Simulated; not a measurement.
# SiBPH₄O: geometry optimisation

Aim: relax SiBPH₄O at this level.

Computed with an electronic-structure code. Level: RKS PBE-D4/def2-SVP.

### Step 1. Starting geometry

8 atoms, charge 0, spin multiplicity 1.

Atoms are counted from 1 here; the program's logs count them from 0.

Bond lengths: B1–Si2 1.932 Å, B1–H5 1.213 Å, B1–H6 1.215 Å, Si2–O3 1.729 Å, Si2–P4 2.257 Å, Si2–H7 1.500 Å, O3–P4 1.746 Å, P4–H8 1.459 Å. Angles: Si2–B1–H5 118.3°, Si2–B1–H6 120.0°, H5–B1–H6 121.5°, B1–Si2–O3 115.7°, B1–Si2–P4 94.5°, B1–Si2–H7 131.4°, O3–Si2–P4 49.8°, O3–Si2–H7 112.7°, P4–Si2–H7 113.5°, Si2–O3–P4 81.0°, Si2–P4–O3 49.2°, Si2–P4–H8 99.5°, O3–P4–H8 99.0°.

Geometry (Å):

```
B    -0.6577    1.1244   -0.2861
Si    1.0141    0.1763   -0.0844
O     1.0731   -0.9714    1.2068
P     0.0433   -1.8522    0.1062
H    -1.4458    1.1043    0.6360
H    -0.9377    1.6423   -1.3489
H     2.2577    0.1683   -0.9224
H    -1.2550   -1.4491    0.6371
```

### Step 2. Relaxation

File input.yaml:

```yaml
crystal:
  periodic: [false, false, false]
  atoms:
    - { symbol: B, position_ang: [-0.657674, 1.124382, -0.286059] }
    - { symbol: Si, position_ang: [1.014135, 0.176307, -0.084431] }
    - { symbol: O, position_ang: [1.073149, -0.971399, 1.206795] }
    - { symbol: P, position_ang: [0.0433, -1.852155, 0.106198] }
    - { symbol: H, position_ang: [-1.445808, 1.104292, 0.635979] }
    - { symbol: H, position_ang: [-0.937715, 1.642277, -1.348946] }
    - { symbol: H, position_ang: [2.257747, 0.168337, -0.922421] }
    - { symbol: H, position_ang: [-1.255033, -1.44914, 0.637085] }
basis:
  gaussian: { orbitals: def2-SVP }
hamiltonian:
  xc: pbe
  dispersion: d4
output:
  forces: true
relax:
  f_tol: 0.003
  max_steps: 120
```

Run with:

```sh
> dft run input.yaml --threads 1 --pin off --max-ram 2560MiB --backend cpu --events-out ev --progress --plain --runs-dir out
```

The log of the run:

```text
Warning: RAYON_NUM_THREADS=1 ignored (pool sized by the plan → 1); use --threads N
The last accepted step is kept in <dir> (removed where the run ends without a failure and the disk answers)
Engine: dft, aarch64-unknown-linux-gnu
Functional definition: PBE
  parameter kappa = 0.804
  parameter beta = 0.06672455060314922
  exchange = pbe_x(kappa = kappa, mu = beta*pi^2/3)
  correlation = pbe_c(beta = beta)
932 factors; their error is unknown
mean field evaluation 1: about -19926.2886 eV, gradient 5.7e1 eV
mean field evaluation 2: about -19876.0863 eV, gradient 1.5e2 eV
mean field evaluation 4: about -19932.2511 eV, gradient 2.6e1 eV
mean field evaluation 8: about -19934.5436 eV, gradient 2.0e-1 eV
mean field evaluation 16: about -19934.5013 eV, gradient 2.4e-4 eV
mean field -19934.50129901 eV, -732.5794106485 hartree, gradient 3.9e-5 eV, S^2 0.000000; 0 other end points of the search recorded, 0 dependent functions left out
the calculation of the forces begins
reference -19934.50133135 eV, -732.5794118368 hartree; 23, 23 occupied and 61, 61 virtual orbitals, 932 factors
relax step   1: F+E_penalty+E_count = -19934.69384839 eV  Δ(F+E_penalty+E_count) = +0.000e0 eV  max|allowed force component| = 1.754e-2 eV/Å  Δτ_max = 0.0000 Å  (28 SCF iters, accepted)
these checks for a lower state are left out or cut short: starts, cluster_reference, orbital_swaps, neighbouring_geometries, increment
932 factors; their error is unknown
mean field -19934.50134007 eV, -732.5794121573 hartree, gradient 6.3e-6 eV, S^2 0.000000; 0 other end points of the search recorded, 0 dependent functions left out
the calculation of the forces begins
reference -19934.50137241 eV, -732.5794133457 hartree; 23, 23 occupied and 61, 61 virtual orbitals, 932 factors
relax step   2: F+E_penalty+E_count = -19934.69387404 eV  Δ(F+E_penalty+E_count) = -2.565e-5 eV  max|allowed force component| = 1.115e-2 eV/Å  Δτ_max = 0.0041 Å  (25 SCF iters, accepted)
these checks for a lower state are left out or cut short: starts, cluster_reference, orbital_swaps, neighbouring_geometries, increment
932 factors; their error is unknown
mean field -19934.50136966 eV, -732.5794132447 hartree, gradient 5.6e-5 eV, S^2 0.000000; 0 other end points of the search recorded, 0 dependent functions left out
the calculation of the forces begins
reference -19934.50140200 eV, -732.5794144332 hartree; 23, 23 occupied and 61, 61 virtual orbitals, 932 factors
relax step   3: F+E_penalty+E_count = -19934.69389894 eV  Δ(F+E_penalty+E_count) = -2.490e-5 eV  max|allowed force component| = 5.077e-3 eV/Å  Δτ_max = 0.0016 Å  (21 SCF iters, accepted)
these checks for a lower state are left out or cut short: starts, cluster_reference, orbital_swaps, neighbouring_geometries, increment
932 factors; their error is unknown
mean field evaluation 32: about -19934.5014 eV, gradient 2.1e-4 eV
mean field -19934.50135064 eV, -732.5794125458 hartree, gradient 9.4e-6 eV, S^2 0.000000; 0 other end points of the search recorded, 0 dependent functions left out
the calculation of the forces begins
reference -19934.50138298 eV, -732.5794137340 hartree; 23, 23 occupied and 61, 61 virtual orbitals, 932 factors
relax step   4: F+E_penalty+E_count = -19934.69390039 eV  Δ(F+E_penalty+E_count) = -1.453e-6 eV  max|allowed force component| = 8.080e-3 eV/Å  Δτ_max = 0.0034 Å  (24 SCF iters, accepted)
these checks for a lower state are left out or cut short: starts, cluster_reference, orbital_swaps, neighbouring_geometries, increment
932 factors; their error is unknown
mean field -19934.50134450 eV, -732.5794123202 hartree, gradient 2.4e-5 eV, S^2 0.000000; 0 other end points of the search recorded, 0 dependent functions left out
the calculation of the forces begins
reference -19934.50137684 eV, -732.5794135085 hartree; 23, 23 occupied and 61, 61 virtual orbitals, 932 factors
relax step   5: F+E_penalty+E_count = -19934.69391681 eV  Δ(F+E_penalty+E_count) = -1.641e-5 eV  max|allowed force component| = 4.748e-3 eV/Å  Δτ_max = 0.0028 Å  (24 SCF iters, accepted)
these checks for a lower state are left out or cut short: starts, cluster_reference, orbital_swaps, neighbouring_geometries, increment
932 factors; their error is unknown
mean field -19934.50132123 eV, -732.5794114650 hartree, gradient 1.4e-5 eV, S^2 0.000000; 0 other end points of the search recorded, 0 dependent functions left out
the calculation of the forces begins
reference -19934.50135357 eV, -732.5794126533 hartree; 23, 23 occupied and 61, 61 virtual orbitals, 932 factors
relax step   6: F+E_penalty+E_count = -19934.69392201 eV  Δ(F+E_penalty+E_count) = -5.205e-6 eV  max|allowed force component| = 1.938e-3 eV/Å  Δτ_max = 0.0019 Å  (24 SCF iters, accepted)
932 factors; their error is unknown
mean field evaluation 64: about -19934.5013 eV, gradient 2.4e-4 eV
mean field -19934.50132123 eV, -732.5794114650 hartree, gradient 1.4e-5 eV, S^2 0.000000; 1 other end points of the search recorded, 0 dependent functions left out
the calculation of the forces begins
reference -19934.50135357 eV, -732.5794126533 hartree; 23, 23 occupied and 61, 61 virtual orbitals, 932 factors
Total energy: -19934.69395435 eV, -732.5864906014 hartree
Atom 0 at    -0.658376     1.121487    -0.285732 Å, force     0.000333    -0.000840     0.001938 eV/Å
Atom 1 at     1.015405     0.178812    -0.081653 Å, force     0.000218     0.001214     0.001273 eV/Å
Atom 2 at     1.075637    -0.974965     1.203646 Å, force    -0.000553     0.001489    -0.000131 eV/Å
Atom 3 at     0.039832    -1.849451     0.103976 Å, force    -0.000734    -0.001317    -0.000808 eV/Å
Atom 4 at    -1.450110     1.104460     0.633585 Å, force    -0.000144    -0.000387    -0.000413 eV/Å
Atom 5 at    -0.932105     1.641461    -1.349619 Å, force     0.000283    -0.000234    -0.000549 eV/Å
Atom 6 at     2.256790     0.170847    -0.923354 Å, force     0.000527    -0.000405    -0.001243 eV/Å
Atom 7 at    -1.254971    -1.449750     0.643350 Å, force     0.000071     0.000479    -0.000067 eV/Å
Dipole moment:    -0.011727     0.088866    -0.171021 e Å
```

Run time: 17 s. Hardware: 1 thread of Arm Neoverse V2, shared host; peak memory 0.14 GiB.

Step by step:

```csv
step,energy from step 1 (eV),largest force component (eV/Å)
1,0.0000,0.0175
2,0.0000,0.0112
3,-0.0001,0.0051
4,-0.0001,0.0081
5,-0.0001,0.0047
6,-0.0001,0.0019
```

Bond lengths before and after, largest changes first:

```csv
bond,before (Å),after (Å),change (Å)
Si2–P4,2.257,2.258,+0.001
P4–H8,1.459,1.458,-0.001
B1–Si2,1.932,1.932,-0.001
Si2–O3,1.729,1.728,-0.000
B1–H6,1.215,1.215,+0.000
Si2–H7,1.500,1.500,+0.000
B1–H5,1.213,1.213,+0.000
O3–P4,1.746,1.746,-0.000
```

### Step 3. Results

| quantity | value |
| --- | --- |
| energy gained | 0.0001 eV |
| root mean square move | 0.005 Å |
| dipole moment | 0.93 D |

What this shows: Bond lengths: B1–Si2 1.932 Å, B1–H5 1.213 Å, B1–H6 1.215 Å, Si2–O3 1.728 Å, Si2–P4 2.258 Å, Si2–H7 1.500 Å, O3–P4 1.746 Å, P4–H8 1.458 Å. Angles: Si2–B1–H5 118.6°, Si2–B1–H6 119.8°, H5–B1–H6 121.5°, B1–Si2–O3 115.8°, B1–Si2–P4 94.2°, B1–Si2–H7 131.3°, O3–Si2–P4 49.8°, O3–Si2–H7 112.6°, P4–Si2–H7 113.5°, Si2–O3–P4 81.1°, Si2–P4–O3 49.1°, Si2–P4–H8 99.7°, O3–P4–H8 99.0°. No frequencies were computed here.
